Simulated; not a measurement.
# Ionising uranium step by step, U⁴⁶⁺ to U⁶⁸⁺

The task here is to estimate one member of a computed series from the others.

Program: a radial shooting solver on a logarithmic mesh, Libxc functionals. Level of theory: scalar-relativistic Kohn-Sham, PBEsol, spin-polarised, spherical densities, finite nucleus; open shells are filled with parallel spins first. These are calculated values, not measurements, unless marked.

**The atom as given**

```
element             : uranium (Z = 92)
charges             : 46 to 68
first configuration : [Kr] 4d10
last configuration  : [Ar] 3d6
```

Outer shells as boxes (Hund's rule):

U⁴⁶⁺
```
[Kr] core
4d [↑↓][↑↓][↑↓][↑↓][↑↓]
```

U⁶⁸⁺
```
[Ar] core
3d [↑↓][↑ ][↑ ][↑ ][↑ ]
```

The first run:

Settings of this run:

```text
Z 92
configuration [Kr] 4d10 5s0 5p0
relativity scalar-relativistic
functional pbe_sol,pbe_sol
spin polarised
nucleus finite rms 5.8571 fm
c 137.035999084
```

Steps of the session up to this table: U⁴⁶⁺, [Kr] 4d10.

One of the session's tables, all rows but one given; the rest of the session is left out.

From the orbitals of this run (lengths in bohr):

```
level     <r>  outermost maximum (interpolated)  90 % within  nodes
   3s  0.1470                             0.136        0.216      2
   3p  0.1508                             0.139        0.225      1
   3d  0.1370                             0.114        0.211      0
   4s       ?                                 ?            ?      ?
   4p  0.3180                             0.310        0.455      2
   4d  0.3184                             0.307        0.464      1
   5s  0.5311                             0.541        0.737      4
   5p  0.5611                             0.574        0.781      3
```

**Question.** Estimate the row for 4s.

As computed: <r>: 0.3017; outermost maximum (interpolated): 0.294; 90 % within: 0.428; nodes: 3. In the column «<r>» it lies between 3p (0.1508) and 4p (0.3180).

Caveats from the session: Open shells are spherical and high-spin; term and fine-structure splittings are not resolved.

Run times: 23 timed runs behind this took 0.14 to 0.22 s of wall time each (median 0.19 s), on one thread (processor not recorded).
